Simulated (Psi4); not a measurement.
# CHFNSi (SMILES N#C[SiH]F) at UMP3/aug-cc-pVDZ

Aim: the vertical electron affinity of CHFNSi at UMP3/aug-cc-pVDZ, from 2 runs. The job is set up through an ASE script.

The calculation is run with Psi4 1.11.

6 further runs of the same task are left out: 5 that didn't finish, 1 set aside as unsound or not needed.

### Step 1. The system as given

The species is CHFNSi (5 atoms), meant as a doublet with charge 0. SMILES: `N#C[SiH]F`. The coordinates come from a PBE0-D4/def2-TZVP relaxation.

Bond lengths: N1–C2 1.154 Å, C2–Si3 1.837 Å, Si3–F4 1.591 Å, Si3–H5 1.482 Å. Angles: N1–C2–Si3 173.9°, C2–Si3–F4 108.1°, C2–Si3–H5 109.3°, F4–Si3–H5 109.8°.

### Step 2. A single-point energy at UMP3/aug-cc-pVDZ

chfnsi.xyz reads:

```xyz
5
CHFNSi
N      1.347400    -1.164000     1.391300
C      0.713800    -0.590000     0.616200
Si    -0.146100     0.297600    -0.743500
F     -1.590300    -0.347100    -0.917700
H     -0.274900     1.730000    -0.387600
```

run_ase.py reads:

```python
import numpy as np
from ase.calculators.psi4 import Psi4
from ase.io import read

a = read('chfnsi.xyz')
calc = Psi4(atoms=a, method='mp3', basis='aug-cc-pVDZ', memory='1600MB', num_threads=1, charge=0, multiplicity=2, label='chfnsi', reference='uhf')
calc.psi4.set_options({'puream': True, 'e_convergence': 1e-09, 'd_convergence': 1e-08, 'scf_type': 'pk', 'num_frozen_docc': 8, 'maxiter': 200})
a.calc = calc

print(f'energy: {a.get_potential_energy():.6f} eV')
```

Command:

```sh
$ python run_ase.py
```

chfnsi.dat:

```text
[...]
  Running in c1 symmetry.
[...]
  Nuclear repulsion =  130.764801251187777
[...]
  Multiplicity = 2
[...]
  Nalpha       = 19
  Nbeta        = 18
[...]
    Number of basis functions: 105
[...]
   @UHF iter   1:  -481.16009649072981   -1.12591e+00   4.49638e-03 ADIIS/DIIS
[...]
   @UHF iter  22:  -481.30973842008416   -7.38964e-12   7.36000e-09 DIIS
[...]
   @S^2 Observed:                7.946616057E-01
[...]
    Orbital Energies [Eh]
    ---------------------
    Alpha Occupied:
       1A    -68.900212     2A    -26.336191     3A    -15.620834
       4A    -11.278579     5A     -6.241232     6A     -4.352408
       7A     -4.345395     8A     -4.343833     9A     -1.632885
      10A     -1.254218    11A     -0.847520    12A     -0.736603
      13A     -0.708419    14A     -0.696675    15A     -0.613302
      16A     -0.562116    17A     -0.520309    18A     -0.504105
      19A     -0.393309
    Alpha Virtual:
      20A      0.034967    21A      0.041612    22A      0.051205
      23A      0.055587    24A      0.082786    25A      0.092610
[...]
  @UHF Final Energy:  -481.30973842008416
   => Energetics <=
    Nuclear Repulsion Energy =            130.7648012511877766
    One-Electron Energy =                -924.9820093075185241
    Two-Electron Energy =                 312.9074696362465602
    Total Energy =                       -481.3097384200841589
  UHF NO Occupations:
  HONO-2 :   17  A 1.9949055
  HONO-1 :   18  A 1.9842444
[...]
 Multipole Moments:
 ------------------------------------------------------------------------------------
     Multipole            Electronic (a.u.)      Nuclear  (a.u.)        Total (a.u.)
 ------------------------------------------------------------------------------------
 L = 1.  Multiply by 2.5417464519 to convert [e a0] to [Debye]
 Dipole X            :         -1.4262330            1.2366637           -0.1895693
 Dipole Y            :         -1.0710823            1.9626300            0.8915476
 Dipole Z            :         -1.3371600            0.4841691           -0.8529909
 Magnitude           :                                                    1.2483538
[...]
	DF-SCS-MP2 Total Energy (a.u.)     :  -481.85714117387550
	DF-SOS-MP2 Total Energy (a.u.)     :  -481.84885463926929
	DF-SCS(N)-MP2 Total Energy (a.u.)  :  -481.57245544875076
[...]
	DF-MP2 Total Energy (a.u.)         :  -481.87371424308787
[...]
	DF-MP3 Total Energy (a.u.)         :  -481.88045964378387
[...]
```

On the terminal:

```text
Memory set to   1.490 GiB by Python driver.
  Threads set to 1 by Python driver.

  Memory set to   1.490 GiB by Python driver.
  Threads set to 1 by Python driver.
energy: -13112.635205 eV
```

Wall time 30 s (1 thread of AMD EPYC 7R43 (Zen 3), shared host); peak memory 0.54 GiB.

### Step 3. The singlet anion, same level

run.py reads:

```python
import numpy as np
from ase.calculators.psi4 import Psi4
from ase import Atoms

atoms = Atoms(['N', 'C', 'Si', 'F', 'H'], positions=[
    [1.347400, -1.164000, 1.391300],
    [0.713800, -0.590000, 0.616200],
    [-0.146100, 0.297600, -0.743500],
    [-1.590300, -0.347100, -0.917700],
    [-0.274900, 1.730000, -0.387600],
])
calc = Psi4(atoms=atoms, method='mp3', basis='aug-cc-pVDZ', memory='1600MB', num_threads=1, charge=-1, multiplicity=1, label='calc')
calc.psi4.set_options({'puream': True, 'e_convergence': 1e-09, 'd_convergence': 1e-08, 'scf_type': 'pk', 'num_frozen_docc': 8})
atoms.calc = calc

print(f'energy: {atoms.get_potential_energy():.6f} eV')
```

Command:

```sh
$ python run.py
```

calc.dat:

```text
[...]
  Running in c1 symmetry.
[...]
  Nuclear repulsion =  130.764801251187777
[...]
  Multiplicity = 1
[...]
  Nalpha       = 19
  Nbeta        = 19
[...]
    Number of basis functions: 105
[...]
   @RHF iter   1:  -481.17143511926338   -1.13725e+00   4.83727e-03 DIIS/ADIIS
[...]
   @RHF iter  15:  -481.33677686526846   -2.21689e-12   4.14713e-09 DIIS
[...]
    Orbital Energies [Eh]
    ---------------------
    Doubly Occupied:
       1A    -68.616116     2A    -26.114883     3A    -15.404021
       4A    -11.087611     5A     -5.959391     6A     -4.066267
       7A     -4.064592     8A     -4.062906     9A     -1.414004
      10A     -1.046137    11A     -0.614212    12A     -0.520490
      13A     -0.489723    14A     -0.479252    15A     -0.398355
      16A     -0.338573    17A     -0.312281    18A     -0.300615
      19A     -0.068194
[...]
  @RHF Final Energy:  -481.33677686526846
   => Energetics <=
    Nuclear Repulsion Energy =            130.7648012511877766
    One-Electron Energy =                -933.4879121411649976
    Two-Electron Energy =                 321.3863340247087308
    Total Energy =                       -481.3367768652684617
[...]
 Multipole Moments:
 ------------------------------------------------------------------------------------
     Multipole            Electronic (a.u.)      Nuclear  (a.u.)        Total (a.u.)
 ------------------------------------------------------------------------------------
 L = 1.  Multiply by 2.5417464519 to convert [e a0] to [Debye]
 Dipole X            :         -2.2559829            1.2366637           -1.0193192
 Dipole Y            :         -1.8157076            1.9626300            0.1469224
 Dipole Z            :         -0.0646839            0.4841691            0.4194852
 Magnitude           :                                                    1.1120097
[...]
	DF-MP2 Total Energy (a.u.)         :  -481.93328824387584
[...]
	DF-MP3 Total Energy (a.u.)         :  -481.94257215394680
[...]
```

The script printed:

```text
Memory set to   1.490 GiB by Python driver.
  Threads set to 1 by Python driver.

  Memory set to   1.490 GiB by Python driver.
  Threads set to 1 by Python driver.
energy: -13114.325372 eV
```

Wall time 19 s (1 thread of AMD EPYC 7R43 (Zen 3), shared host); peak memory 0.53 GiB.

### Step 4. Summary of results

At UMP3/aug-cc-pVDZ, 8 core orbitals frozen:

| quantity | value |
| --- | --- |
| doublet CHFNSi: total energy | -481.88046 Eh |
| doublet CHFNSi: HOMO energy (Hartree–Fock orbitals) (highest over α and β) | -10.70 eV |
| doublet CHFNSi: LUMO energy (Hartree–Fock orbitals) (lowest over α and β) | -0.01 eV |
| doublet CHFNSi: correlation energy (8 core orbitals frozen) | -570.7 mEh |
| doublet CHFNSi: ⟨S²⟩ of the reference determinant | 0.795 |
| singlet anion: total energy | -481.94257 Eh |
| singlet anion: HOMO energy (Hartree–Fock orbitals) | -1.86 eV |
| singlet anion: LUMO energy (Hartree–Fock orbitals) | 4.42 eV |
| singlet anion: HOMO–LUMO gap (to an unbound level, set by the basis) | 6.27 eV |
| singlet anion: correlation energy (8 core orbitals frozen) | -605.8 mEh |
| vertical electron affinity (to the singlet anion) | 1.690 eV |

At fixed nuclei the extra electron is bound by 1.69 eV (163 kJ/mol).
